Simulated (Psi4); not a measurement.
**[Mg2O2]+ ((MgO)2 ring) at 3 levels**

Wanted: a comparison of 3 runs (UB2PLYP/def2-SVPD, UCAM-B3LYP/def2-SVPD, UM06-2X/def2-SVPD) of [Mg2O2]+ ((MgO)2 ring). 

Program for the calculation: Psi4 1.11.

2 further runs of the same task are left out: 2 set aside as unsound or not needed.

## Step 1: Starting point

[Mg2O2]+: 4 atoms, total charge +1, spin state doublet. Geometry: a GFN2-xTB relaxation, a rough one for these elements and not checked as a minimum. That shape belongs to the parent species and isn't relaxed for this state.

Bond lengths: Mg1–O2 1.849 Å, O2–Mg3 1.852 Å, Mg1–O4 1.852 Å, Mg3–O4 1.849 Å. Angles: Mg1–O2–Mg3 87.1°, O2–Mg1–O4 92.9°, O2–Mg3–O4 92.9°, Mg1–O4–Mg3 87.1°.

## Step 2: The energy at UB2PLYP/def2-SVPD (density fitting for correlation) (run 1)

calc.inp reads:

```
memory 1.6 GB

molecule {
  1 2
  Mg
  O 1 r2
  Mg 2 r3 1 a3
  O 3 r4 2 a4 1 d4

  r2 = 1.849401
  r3 = 1.851972
  a3 = 87.09853
  r4 = 1.849497
  a4 = 92.90152
  d4 = 0.00633
  symmetry c1
}

set {
  basis                def2-SVPD
  reference            uks
  puream               true
  e_convergence        1e-09
  d_convergence        1e-08
  scf_type             pk
  dft_radial_points    99
  dft_spherical_points 590
  num_frozen_docc      4
  maxiter              200
}

energy('b2plyp')
```

Command:

```console
$ psi4 -n 1 calc.inp calc.out
```

calc.out:

```text
[...]
  Running in c1 symmetry.
[...]
  Nuclear repulsion =  152.302887971258770
[...]
  Multiplicity = 2
[...]
  Nalpha       = 20
  Nbeta        = 19
[...]
    Number of basis functions: 88
[...]
   @UKS iter   1:  -549.29445988241650   -7.02081e-01   9.93197e-03 DIIS/ADIIS
[...]
   @UKS iter  17:  -549.63763307262263   -3.45608e-11   8.38253e-09 DIIS
[...]
   @S^2 Observed:                8.031959581E-01
[...]
  @UKS Final Energy:  -549.63763307262263
   => Energetics <=
    Nuclear Repulsion Energy =            152.3028879712587695
    One-Electron Energy =               -1062.7821809318909345
    Two-Electron Energy =                 384.7657096055419288
    DFT Exchange-Correlation Energy =     -23.9240497175323696
    Empirical Dispersion Energy =           0.0000000000000000
    VV10 Nonlocal Energy =                  0.0000000000000000
    Total Energy =                       -549.6376330726226342
[...]
 Multipole Moments:
 ------------------------------------------------------------------------------------
     Multipole            Electronic (a.u.)      Nuclear  (a.u.)        Total (a.u.)
 ------------------------------------------------------------------------------------
 L = 1.  Multiply by 2.5417464519 to convert [e a0] to [Debye]
 Dipole X            :         -0.0005134           -0.0000006           -0.0005139
 Dipole Y            :         -0.0002932            0.0000000           -0.0002932
 Dipole Z            :         -0.0001132            0.0000003           -0.0001129
 Magnitude           :                                                    0.0006024
[...]
```

It took 12 s on 1 thread of Intel Xeon 6975P-C (Granite Rapids), shared host; peak memory 0.84 GiB.

## Step 3: The energy at UCAM-B3LYP/def2-SVPD (run 2)

mg2o2.xyz reads:

```xyz
4
Mg2O2
Mg    -0.639390    -0.699190    -0.853290
O      1.155900    -0.343360    -0.587580
Mg     0.639430     0.699280     0.853240
O     -1.155940     0.343270     0.587640
```

calc.py reads:

```python
import psi4

psi4.set_memory(1600000000)
psi4.set_num_threads(1)
psi4.core.set_output_file('run.log', False)

with open('mg2o2.xyz') as f:
    atoms = ''.join(f.readlines()[2:])
geom = psi4.geometry('1 2\n' + atoms + 'symmetry c1')

options = {'basis': 'def2-SVPD', 'reference': 'uks', 'puream': True, 'e_convergence': 1e-09, 'd_convergence': 1e-08, 'scf_type': 'pk', 'dft_radial_points': 99, 'dft_spherical_points': 590, 'maxiter': 200}
psi4.set_options(options)

E, wfn = psi4.energy("cam-b3lyp", molecule=geom, return_wfn=True)
psi4.oeprop(wfn, "MAYER_INDICES", "QUADRUPOLE", "DIPOLE")
print(f'total energy {E:.8f} hartree = {E * 27.211386:.5f} eV')
```

Command:

```console
$ python calc.py
```

run.log:

```text
[...]
  Running in c1 symmetry.
[...]
  Nuclear repulsion =  152.302873836221238
[...]
  Multiplicity = 2
[...]
  Nalpha       = 20
  Nbeta        = 19
[...]
    Number of basis functions: 88
[...]
   @UKS iter   1:  -549.66845652364168   -5.77060e-01   1.09490e-02 ADIIS/DIIS
[...]
   @UKS iter  15:  -550.07551604585069   -2.12594e-11   9.54642e-09 DIIS
[...]
   @S^2 Observed:                7.754905499E-01
[...]
  @UKS Final Energy:  -550.07551604585069
   => Energetics <=
    Nuclear Repulsion Energy =            152.3028738362212380
    One-Electron Energy =               -1062.4583929876121147
    Two-Electron Energy =                 397.6946103475025325
    DFT Exchange-Correlation Energy =     -37.6146072419623891
    Empirical Dispersion Energy =           0.0000000000000000
    VV10 Nonlocal Energy =                  0.0000000000000000
    Total Energy =                       -550.0755160458506907
[...]
 Multipole Moments:
 ------------------------------------------------------------------------------------
     Multipole            Electronic (a.u.)      Nuclear  (a.u.)        Total (a.u.)
 ------------------------------------------------------------------------------------
 L = 1.  Multiply by 2.5417464519 to convert [e a0] to [Debye]
 Dipole X            :          0.0000049            0.0000002            0.0000051
 Dipole Y            :          0.0004521            0.0000005            0.0004526
 Dipole Z            :         -0.0001694           -0.0000003           -0.0001697
 Magnitude           :                                                    0.0004834
 L = 2.  Multiply by 1.3450342976 to convert [e a0^2] to [Debye ang]
 Quadrupole XX       :       -129.2103031          111.3840129          -17.8262903
 Quadrupole XY       :         -7.9557859           15.6442410            7.6884551
[...]
```

On the terminal:

```text
total energy -550.07551605 hartree = -14968.31720 eV
```

Run time: 15 s. Hardware: 1 thread of Intel Xeon 6975P-C (Granite Rapids), shared host; peak memory 0.89 GiB.

## Step 4: A single-point energy at UM06-2X/def2-SVPD (run 3)

input.dat reads:

```
memory 1.6 GB

molecule mol {
  1 2
  Mg    -1.20827199    -1.32127761    -1.61248440
  O      2.18433443    -0.64885636    -1.11036528
  Mg     1.20834758     1.32144768     1.61238992
  O     -2.18441002     0.64868629     1.11047866
  units bohr
  symmetry c1
  no_reorient
  no_com
}

set basis def2-SVPD
set reference uks
set puream true
set e_convergence 1e-09
set d_convergence 1e-08
set scf_type pk
set dft_radial_points 99
set dft_spherical_points 590
set maxiter 200

e_tot = energy('m06-2x')
print_variables()
```

Command:

```console
$ psi4 -i input.dat -o output.dat -n 1
```

output.dat:

```text
[...]
  Running in c1 symmetry.
[...]
  Nuclear repulsion =  152.302873813681913
[...]
  Multiplicity = 2
[...]
  Nalpha       = 20
  Nbeta        = 19
[...]
    Number of basis functions: 88
[...]
   @UKS iter   1:  -549.66833901100858   -6.21845e-01   1.01282e-02 DIIS/ADIIS
[...]
   @UKS iter  17:  -550.03003493634469   -2.03499e-11   4.27205e-09 DIIS
[...]
   @S^2 Observed:                7.816363248E-01
[...]
  @UKS Final Energy:  -550.03003493634469
   => Energetics <=
    Nuclear Repulsion Energy =            152.3028738136819129
    One-Electron Energy =               -1062.6697030131788324
    Two-Electron Energy =                 384.1561701020872874
    DFT Exchange-Correlation Energy =     -23.8193758389350982
    Empirical Dispersion Energy =           0.0000000000000000
    VV10 Nonlocal Energy =                  0.0000000000000000
    Total Energy =                       -550.0300349363448049
[...]
 Multipole Moments:
 ------------------------------------------------------------------------------------
     Multipole            Electronic (a.u.)      Nuclear  (a.u.)        Total (a.u.)
 ------------------------------------------------------------------------------------
 L = 1.  Multiply by 2.5417464519 to convert [e a0] to [Debye]
 Dipole X            :         -0.0002895            0.0003024            0.0000129
 Dipole Y            :         -0.0002274            0.0006803            0.0004529
 Dipole Z            :          0.0000704           -0.0002267           -0.0001563
 Magnitude           :                                                    0.0004793
[...]
```

Run time: 24 s. Hardware: 1 thread of Intel Xeon 6975P-C (Granite Rapids), shared host; peak memory 0.97 GiB.

## Step 5: The series

```
run                                                level  fitting correlation  frozen core orbitals  energy (Eh)  HOMO energy (eV)  LUMO energy (eV)   ⟨S²⟩  wall time
  1  UB2PLYP/def2-SVPD (density fitting for correlation)      density fitting                     4  -549.790711            -13.00             -7.18  0.803       12 s
  2                                 UCAM-B3LYP/def2-SVPD                    –                     0  -550.075516            -14.00             -8.14  0.775       15 s
  3                                    UM06-2X/def2-SVPD                    –                     0  -550.030035            -13.86             -8.24  0.782       24 s
```

## Step 6: Outcome

| quantity | value |
| --- | --- |
| run 3: total energy | -550.03003 Eh |
| run 3: HOMO energy (highest over α and β) | -13.86 eV |
| run 3: LUMO energy (lowest over α and β) | -8.24 eV |
| run 3: ⟨S²⟩ | 0.782 |

What this shows: Totals of different functionals can't be ranked against each other. All runs together took 51 s, the longest 24 s.
